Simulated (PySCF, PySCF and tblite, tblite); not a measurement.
# C7H13+: a path driven as ring inversion, and NMR exchange

How fast is ring inversion in C7H13+ (`[CH+]1CCCCCC1`), and when do the exchanging lines merge?

Programs: PySCF 2.14.0 with density-fitted response routines of our own, and tblite 0.8.0. All values are computed, except where a source is named. Atoms count from 0 throughout.

### 1 The starting structure

20 atoms, charge 1, multiplicity 1; geometry from: force field or distance geometry start.

Bonds of the start (Å): C0–C1 1.50, C0–C6 1.48, C0–H7 1.09, C1–C2 1.54, C1–H8 1.09, C1–H9 1.08, C2–C3 1.52, C2–H10 1.11, C2–H11 1.09, C3–C4 1.53, C3–H12 1.08, C3–H13 1.10, C4–C5 1.53, C4–H14 1.09, C4–H15 1.10, C5–C6 1.53, C5–H16 1.10, C5–H17 1.09, C6–H18 1.10, C6–H19 1.11.

### 2 GFN2-xTB relaxation, start minimum

Job settings and geometry (Å):

```
{"job": {"xc": "GFN2-xTB", "basis": "xTB", "kind": "relax"}, "charge": 1, "multiplicity": 1}
C      0.152200     1.699300    -0.152200
C     -1.273900     1.244200    -0.042100
C     -1.480100    -0.177500     0.506600
C     -0.840200    -1.259900    -0.352500
C      0.635100    -1.503700    -0.020600
C      1.565600    -0.352600    -0.400800
C      1.308700     0.939100     0.372400
H      0.331000     2.680700    -0.592200
H     -1.796100     1.940000     0.620300
H     -1.740200     1.320400    -1.017100
H     -2.575100    -0.354800     0.515600
H     -1.158700    -0.250200     1.547000
H     -0.977800    -1.057800    -1.402200
H     -1.365400    -2.207900    -0.145900
H      0.961000    -2.385700    -0.573900
H      0.747900    -1.737100     1.049500
H      2.598100    -0.672500    -0.180500
H      1.522300    -0.173100    -1.478800
H      2.192800     1.580600     0.291800
H      1.187300     0.739100     1.452500
```

Started as:

```
> OMP_NUM_THREADS=1 python ens_run.py task.json out
```

One launch serves the whole session.

The program printed:

```text
step      E/eV     max force
  0    -575.04215    2.415
  1    -575.19945    0.736
  2    -575.23611    0.505
  3    -575.26809    0.451
  4    -575.28348    0.420
  5    -575.29360    0.208
  6    -575.29838    0.176
  7    -575.30179    0.165
  8    -575.30390    0.151
  9    -575.30513    0.074
 10    -575.30592    0.077
 11    -575.30655    0.059
 12    -575.30705    0.059
 13    -575.30742    0.048
 14    -575.30776    0.049
 15    -575.30817    0.065
 16    -575.30879    0.074
 17    -575.30964    0.074
 18    -575.31055    0.077
 19    -575.31133    0.078
 20    -575.31198    0.078
 21    -575.31264    0.072
 22    -575.31337    0.071
 23    -575.31406    0.053
 24    -575.31463    0.070
 25    -575.31515    0.077
 26    -575.31578    0.060
 27    -575.31654    0.064
 28    -575.31734    0.062
 29    -575.31819    0.068
 30    -575.31928    0.089
 31    -575.32097    0.114
 32    -575.32377    0.145
 33    -575.32798    0.204
 34    -575.33339    0.237
 35    -575.34132    0.226
 36    -575.34535    0.464
 37    -575.33286    0.438
 38    -575.36305    0.155
 39    -575.36986    0.148
 40    -575.37878    0.172
 41    -575.38386    0.148
 42    -575.38851    0.120
 43    -575.39167    0.120
 44    -575.39453    0.110
 45    -575.39588    0.084
 46    -575.39703    0.070
 47    -575.39796    0.065
 48    -575.39852    0.045
 49    -575.39879    0.035
 50    -575.39897    0.029
 51    -575.39914    0.028
 52    -575.39925    0.021
 53    -575.39931    0.014
 54    -575.39933    0.011
 55    -575.39936    0.010
 56    -575.39938    0.011
 57    -575.39940    0.012
 58    -575.39942    0.011
 59    -575.39945    0.010
 60    -575.39947    0.013
 61    -575.39949    0.016
 62    -575.39952    0.015
 63    -575.39955    0.010
 64    -575.39956    0.007
 65    -575.39957    0.006
 66    -575.39958    0.007
 67    -575.39959    0.006
 68    -575.39959    0.003
```

Relaxing gained 0.357 eV and moved the atoms by 0.33 Å on average (rms).

### 3 Relaxed scan, ring torsion 5 driven

Job settings and geometry (Å):

```
{"job": {"xc": "GFN2-xTB", "basis": "xTB", "coordinate": [["t", [4, 5, 6, 0], 1.0]], "kind": "drive"}, "charge": 1, "multiplicity": 1}
C      0.304694     1.483159    -0.192954
C     -1.122458     1.169105    -0.141655
C     -1.489045    -0.169266     0.507236
C     -0.867804    -1.337778    -0.252559
C      0.649293    -1.432989    -0.067894
C      1.378617    -0.150510    -0.443276
C      1.288685     0.953684     0.691206
H      0.614040     2.248066    -0.899369
H     -1.554538     1.993766     0.446572
H     -1.577264     1.246304    -1.133108
H     -2.573698    -0.265838     0.482153
H     -1.187561    -0.195172     1.554515
H     -1.105711    -1.246671    -1.314469
H     -1.311588    -2.268027     0.099353
H      1.026215    -2.234796    -0.706231
H      0.879481    -1.702958     0.963495
H      2.451902    -0.297099    -0.586790
H      1.033287     0.175292    -1.442238
H      2.204603     1.521364     0.807038
H      0.953702     0.521042     1.625937
```

The program printed:

```text
point  coordinate     E/eV
  0    -89.100     -575.35772
  1    -75.200     -575.30488
  2    -61.300     -575.28020
  3    -47.900     -575.26460
  4    -34.700     -575.22014
  5    -21.100     -575.15739
  6     -7.400     -575.08697
  7      6.400     -575.03708
  8     20.300     -575.01495
  9     34.000     -575.01199
 10     48.600     -575.13301
 11     61.800     -575.21881
 12     74.700     -575.23905
 13     87.700     -575.19730
 14    102.500     -575.37151
```

The highest point is number 9, 8.0 kcal/mol above the first.

### 4 Relaxed scan, ring torsion 2 driven

Job settings and geometry (Å):

```
{"job": {"xc": "GFN2-xTB", "basis": "xTB", "coordinate": [["t", [1, 2, 3, 4], 1.0]], "kind": "drive"}, "charge": 1, "multiplicity": 1}
C      0.446687     1.280062     0.460537
C     -1.061069     1.158947     0.370025
C     -1.534170    -0.297678     0.445990
C     -0.817408    -1.202784    -0.553474
C      0.639639    -1.457795    -0.152105
C      1.405600    -0.195162     0.137839
C      1.257897     0.974748    -0.768907
H      0.837733     2.098494     1.062025
H     -1.522531     1.724402     1.180554
H     -1.392371     1.600440    -0.571849
H     -2.604192    -0.316987     0.244692
H     -1.389523    -0.683966     1.457883
H     -0.877518    -0.772223    -1.553095
H     -1.325883    -2.165186    -0.592372
H      1.160350    -1.972699    -0.964228
H      0.667639    -2.116266     0.718846
H      0.787483     0.322410     1.151277
H      2.385764    -0.323696     0.592781
H      0.698790     0.814558    -1.681057
H      2.137511     1.582796    -0.937924
```

The program printed:

```text
point  coordinate     E/eV
  0     59.900     -575.33855
  1     47.400     -575.21211
  2     33.400     -575.11373
  3     19.600     -575.09349
  4      6.600     -575.10710
  5     -6.200     -575.10835
  6    -19.100     -575.09103
  7    -32.900     -575.11137
  8    -46.700     -575.21749
  9    -59.400     -575.33681
 10    -71.500     -575.38873
```

The highest point is number 6, 5.7 kcal/mol above the first.

### 5 Nudged elastic band, leg 1

Job settings and geometry (Å):

```
{"job": {"xc": "GFN2-xTB", "basis": "xTB", "kind": "neb"}, "charge": 1, "multiplicity": 1}
C      0.304694     1.483159    -0.192954
C     -1.122458     1.169105    -0.141655
C     -1.489045    -0.169266     0.507236
C     -0.867804    -1.337778    -0.252559
C      0.649293    -1.432989    -0.067894
C      1.378617    -0.150510    -0.443276
C      1.288685     0.953684     0.691206
H      0.614040     2.248066    -0.899369
H     -1.554538     1.993766     0.446572
H     -1.577264     1.246304    -1.133108
H     -2.573698    -0.265838     0.482153
H     -1.187561    -0.195172     1.554515
H     -1.105711    -1.246671    -1.314469
H     -1.311588    -2.268027     0.099353
H      1.026215    -2.234796    -0.706231
H      0.879481    -1.702958     0.963495
H      2.451902    -0.297099    -0.586790
H      1.033287     0.175292    -1.442238
H      2.204603     1.521364     0.807038
H      0.953702     0.521042     1.625937
```

The program printed:

```text
image   E - E0 / eV
  0       0.0000
  1       0.0914
  2       0.1370
  3       0.3029
  4       0.3899
  5       0.3009
  6       0.1581
```

The highest point is number 4, 9.0 kcal/mol above the first.

### 6 Saddle search, leg 1

Job settings and geometry (Å):

```
{"job": {"xc": "GFN2-xTB", "basis": "xTB", "kind": "saddle"}, "charge": 1, "multiplicity": 1}
C      0.133953     1.646453     0.224326
C     -1.223097     1.204436     0.370088
C     -1.622702    -0.264699     0.325149
C     -0.760451    -1.149472    -0.574976
C      0.554061    -1.529625     0.101120
C      1.678254    -0.495436     0.003969
C      1.317595     0.976327    -0.236125
H      0.259268     2.716993     0.378755
H     -1.664091     1.699314     1.249720
H     -1.737896     1.757812    -0.441767
H     -2.663226    -0.316445     0.002468
H     -1.589612    -0.668294     1.339922
H     -0.589052    -0.677826    -1.543686
H     -1.316529    -2.067699    -0.763372
H      0.921030    -2.458183    -0.335004
H      0.341443    -1.738668     1.151699
H      2.260722    -0.521946     0.927570
H      2.363988    -0.777819    -0.796691
H      1.131537     1.074728    -1.328195
H      2.204804     1.590049    -0.054969
```

The program printed:

```text
step      E/eV     max force
  0    -575.00969   0.0206
  1    -575.01227   0.0772
  2    -575.01131   0.0198
  3    -575.01248   0.0324
  4    -575.01275   0.0223
  5    -575.01278   0.0024
lowest wavenumbers (cm-1): -113.1 85.8 173.0 292.4 331.6 378.8
```

Point group C1; 1 imaginary mode, 113i cm⁻¹, carried by C5, H16, H17, C4. It was not shown to link both ends.

### 7 Saddle search, leg 1

Job settings and geometry (Å):

```
{"job": {"xc": "GFN2-xTB", "basis": "xTB", "kind": "saddle"}, "charge": 1, "multiplicity": 1}
C      0.117311     1.648136     0.184734
C     -1.229548     1.193666     0.376819
C     -1.620689    -0.277587     0.317362
C     -0.748296    -1.140612    -0.592854
C      0.558395    -1.530551     0.092387
C      1.676832    -0.484839     0.038050
C      1.313358     0.977303    -0.240298
H      0.228746     2.727254     0.278653
H     -1.603599     1.657749     1.305023
H     -1.810944     1.770315    -0.368650
H     -2.658683    -0.331871    -0.012302
H     -1.589295    -0.699772     1.324251
H     -0.569455    -0.644741    -1.547602
H     -1.300356    -2.054975    -0.809066
H      0.937282    -2.447115    -0.358436
H      0.332541    -1.765285     1.134437
H      2.216034    -0.491652     0.988416
H      2.403700    -0.773632    -0.722938
H      1.152935     1.068127    -1.338307
H      2.193732     1.600081    -0.049679
```

The program printed:

```text
step      E/eV     max force
  0    -575.01199   0.0227
  1    -575.01252   0.0716
  2    -575.01239   0.0139
  3    -575.01270   0.0388
  4    -575.01257   0.0066
  5    -575.01275   0.0088
  6    -575.01278   0.0017
lowest wavenumbers (cm-1): -113.3 86.1 172.8 292.4 331.6 378.7
```

Point group C1; 1 imaginary mode, 113i cm⁻¹, carried by C5, H16, H17, C4. It was not shown to link both ends.

### 8 Nudged elastic band, leg 3

Job settings and geometry (Å):

```
{"job": {"xc": "GFN2-xTB", "basis": "xTB", "kind": "neb"}, "charge": 1, "multiplicity": 1}
C      0.446687     1.280062     0.460537
C     -1.061069     1.158947     0.370025
C     -1.534170    -0.297678     0.445990
C     -0.817408    -1.202784    -0.553474
C      0.639639    -1.457795    -0.152105
C      1.405600    -0.195162     0.137839
C      1.257897     0.974748    -0.768907
H      0.837733     2.098494     1.062025
H     -1.522531     1.724402     1.180554
H     -1.392371     1.600440    -0.571849
H     -2.604192    -0.316987     0.244692
H     -1.389523    -0.683966     1.457883
H     -0.877518    -0.772223    -1.553095
H     -1.325883    -2.165186    -0.592372
H      1.160350    -1.972699    -0.964228
H      0.667639    -2.116266     0.718846
H      0.787483     0.322410     1.151277
H      2.385764    -0.323696     0.592781
H      0.698790     0.814558    -1.681057
H      2.137511     1.582796    -0.937924
```

The program printed:

```text
image   E - E0 / eV
  0       0.0000
  1       0.0352
  2       0.1060
  3       0.2339
  4       0.2987
  5       0.2927
  6       0.2792
```

The highest point is number 4, 6.9 kcal/mol above the first.

### 9 Saddle search, leg 3

Job settings and geometry (Å):

```
{"job": {"xc": "GFN2-xTB", "basis": "xTB", "kind": "saddle"}, "charge": 1, "multiplicity": 1}
C      0.492821     1.302423     0.423641
C     -0.962120     1.047706     0.718852
C     -1.622656    -0.182914     0.053811
C     -0.724724    -1.291515    -0.528627
C      0.673896    -1.428577     0.073783
C      1.461320    -0.140344     0.054276
C      1.066156     0.937690    -0.907655
H      0.904543     2.201761     0.879710
H     -1.090521     0.984113     1.801467
H     -1.499925     1.945968     0.402740
H     -2.267731     0.161405    -0.753648
H     -2.282338    -0.623156     0.800570
H     -0.629720    -1.164441    -1.607622
H     -1.235155    -2.244077    -0.386235
H      1.231711    -2.161092    -0.515924
H      0.617048    -1.820531     1.091293
H      1.116697     0.452556     1.103536
H      2.527134    -0.222938     0.259016
H      0.360280     0.677162    -1.681085
H      1.863286     1.568802    -1.281899
```

The program printed:

```text
step      E/eV     max force
  0    -575.09214   0.0311
  1    -575.09232   0.0718
  2    -575.09284   0.0182
  3    -575.09250   0.0431
  4    -575.09288   0.0110
  5    -575.09258   0.0132
  6    -575.09257   0.0014
lowest wavenumbers (cm-1): -132.4 219.6 289.6 341.5 405.9 493.3
```

Point group C1; 1 imaginary mode, 132i cm⁻¹, carried by C2, H10, H11, C1. Steps downhill from it reached both ends.

### 10 Nudged elastic band, leg 4

Job settings and geometry (Å):

```
{"job": {"xc": "GFN2-xTB", "basis": "xTB", "kind": "neb"}, "charge": 1, "multiplicity": 1}
C      0.486828     1.312635     0.423526
C     -0.922193     0.940232     0.824582
C     -1.593967    -0.077063    -0.105132
C     -0.756361    -1.322958    -0.467285
C      0.650581    -1.390707     0.138638
C      1.449800    -0.114968     0.002561
C      0.978508     0.946249    -0.942153
H      0.878868     2.240716     0.836311
H     -0.929410     0.568844     1.851762
H     -1.521310     1.854240     0.822809
H     -1.894501     0.433704    -1.020316
H     -2.516096    -0.391169     0.382074
H     -0.671637    -1.396690    -1.551733
H     -1.283748    -2.219378    -0.143735
H      1.204059    -2.185767    -0.367332
H      0.590453    -1.678679     1.190547
H      1.223589     0.521961     1.058986
H      2.528986    -0.205347     0.114769
H      0.238511     0.662369    -1.674115
H      1.741389     1.586795    -1.367845
```

The program printed:

```text
image   E - E0 / eV
  0       0.0000
  1       0.0183
  2       0.0097
  3      -0.0634
  4      -0.1721
  5      -0.2437
  6      -0.2792
```

The highest point is number 1, 0.4 kcal/mol above the first.

### 11 Saddle search, leg 4

Job settings and geometry (Å):

```
{"job": {"xc": "GFN2-xTB", "basis": "xTB", "kind": "saddle"}, "charge": 1, "multiplicity": 1}
C      0.484222     1.305201     0.457028
C     -0.939784     0.936042     0.813789
C     -1.564522    -0.053674    -0.168045
C     -0.791659    -1.373022    -0.357940
C      0.691860    -1.405234     0.064730
C      1.452616    -0.106891    -0.013791
C      0.994819     0.988390    -0.919446
H      0.872360     2.219896     0.901676
H     -0.982955     0.533338     1.827981
H     -1.533433     1.852797     0.814288
H     -1.698253     0.443580    -1.128370
H     -2.568700    -0.286651     0.187282
H     -0.868638    -1.659056    -1.407309
H     -1.289708    -2.157182     0.208929
H      1.213950    -2.118799    -0.577657
H      0.774442    -1.797834     1.082332
H      1.190825     0.491319     1.073327
H      2.530052    -0.187741     0.122539
H      0.270416     0.727815    -1.675058
H      1.762089     1.647706    -1.306284
```

The program printed:

```text
step      E/eV     max force
  0    -575.09336   0.0464
  1    -575.09232   0.0744
  2    -575.09255   0.0679
  3    -575.09256   0.0073
  4    -575.09257   0.0024
lowest wavenumbers (cm-1): -133.0 219.6 289.5 341.5 405.9 493.3
```

Point group C1; 1 imaginary mode, 133i cm⁻¹, carried by C3, H12, H13, C4. Steps downhill from it reached both ends.

### 12 Shieldings, start: PBE0/pcSseg-1

Job settings and geometry (Å):

```
{"job": {"kind": "nmr", "xc": "PBE0", "basis": "pcSseg-1", "pop": false}, "charge": 1, "multiplicity": 1}
C      0.304694     1.483159    -0.192954
C     -1.122458     1.169105    -0.141655
C     -1.489045    -0.169266     0.507236
C     -0.867804    -1.337778    -0.252559
C      0.649293    -1.432989    -0.067894
C      1.378617    -0.150510    -0.443276
C      1.288685     0.953684     0.691206
H      0.614040     2.248066    -0.899369
H     -1.554538     1.993766     0.446572
H     -1.577264     1.246304    -1.133108
H     -2.573698    -0.265838     0.482153
H     -1.187561    -0.195172     1.554515
H     -1.105711    -1.246671    -1.314469
H     -1.311588    -2.268027     0.099353
H      1.026215    -2.234796    -0.706231
H      0.879481    -1.702958     0.963495
H      2.451902    -0.297099    -0.586790
H      1.033287     0.175292    -1.442238
H      2.204603     1.521364     0.807038
H      0.953702     0.521042     1.625937
```

The program printed:

```text
coarse grid: 15664 points
cycle   1  E = -273.8042624617  dE =  1.105e+00  |g| = 3.885e-01  |ddm| = 3.804e+00
cycle   2  E = -273.7916983245  dE =  1.256e-02  |g| = 4.573e-01  |ddm| = 8.931e-01
cycle   3  E = -273.8445226328  dE = -5.282e-02  |g| = 5.313e-02  |ddm| = 4.388e-01
cycle   4  E = -273.8450704205  dE = -5.478e-04  |g| = 2.531e-02  |ddm| = 6.217e-02
cycle   5  E = -273.8452240026  dE = -1.536e-04  |g| = 6.917e-03  |ddm| = 2.485e-02
cycle   6  E = -273.8452358557  dE = -1.185e-05  |g| = 7.631e-04  |ddm| = 6.713e-03
cycle   7  E = -273.8452359821  dE = -1.264e-07  |g| = 3.532e-04  |ddm| = 1.018e-03
final grid: 148296 points
cycle   8  E = -273.8909562715  dE = -8.597e-05  |g| = 9.377e-03  |ddm| = 4.501e-02
cycle   9  E = -273.8909487328  dE =  7.539e-06  |g| = 1.099e-02  |ddm| = 1.645e-02
cycle  10  E = -273.8909790488  dE = -3.032e-05  |g| = 8.701e-04  |ddm| = 9.297e-03
cycle  11  E = -273.8909792073  dE = -1.585e-07  |g| = 2.375e-04  |ddm| = 1.124e-03
cycle  12  E = -273.8909792189  dE = -1.161e-08  |g| = 1.128e-04  |ddm| = 2.820e-04
cycle  13  E = -273.8909792222  dE = -3.241e-09  |g| = 1.574e-05  |ddm| = 1.085e-04
cycle  14  E = -273.8909792222  dE = -5.582e-11  |g| = 3.466e-06  |ddm| = 1.426e-05
converged SCF energy = -273.8909792222

GIAO shielding tensors (ppm)
atom      isotropic    diamagn.    paramagn.     s11        s22        s33       span
  0 C      -16.083     257.578    -273.661   -145.100    -61.244    158.094    303.194
  1 C      142.864     249.908    -107.044    118.871    145.747    163.974     45.102
  2 C      170.434     250.182     -79.748    158.586    170.335    182.382     23.795
  3 C      163.567     248.132     -84.565    154.586    157.140    178.974     24.388
  4 C      155.421     247.898     -92.477    148.603    152.311    165.349     16.746
  5 C      187.859     256.565     -68.706    145.932    165.037    252.607    106.675
  6 C      127.474     253.997    -126.524     95.612    108.246    178.564     82.952
  7 H       22.724      29.760      -7.036     18.930     24.366     24.876      5.947
  8 H       28.259      27.287       0.972     23.795     25.163     35.818     12.023
  9 H       27.815      29.482      -1.666     24.296     26.428     32.723      8.427
 10 H       29.486      28.953       0.533     24.359     26.906     37.193     12.834
 11 H       29.900      31.078      -1.178     26.523     28.012     35.165      8.642
 12 H       30.666      30.803      -0.137     26.803     28.427     36.769      9.966
 13 H       29.528      29.014       0.514     24.364     27.087     37.134     12.770
 14 H       29.158      29.087       0.071     23.808     27.040     36.625     12.817
 15 H       29.645      30.439      -0.794     25.489     28.220     35.226      9.737
 16 H       28.917      28.815       0.102     21.915     25.531     39.305     17.390
 17 H       29.889      32.113      -2.223     26.075     28.631     34.961      8.886
 18 H       27.552      29.060      -1.508     23.603     23.830     35.223     11.620
 19 H       27.164      31.096      -3.933     23.309     27.815     30.368      7.059
```

Run time: 25 s. Hardware: 1 thread of Intel Xeon Platinum 8488C, shared host; peak memory 0.86 GiB.

Key values: HOMO -13.57 eV, LUMO -7.20 eV.

(Part 1 of 4 ends here.)
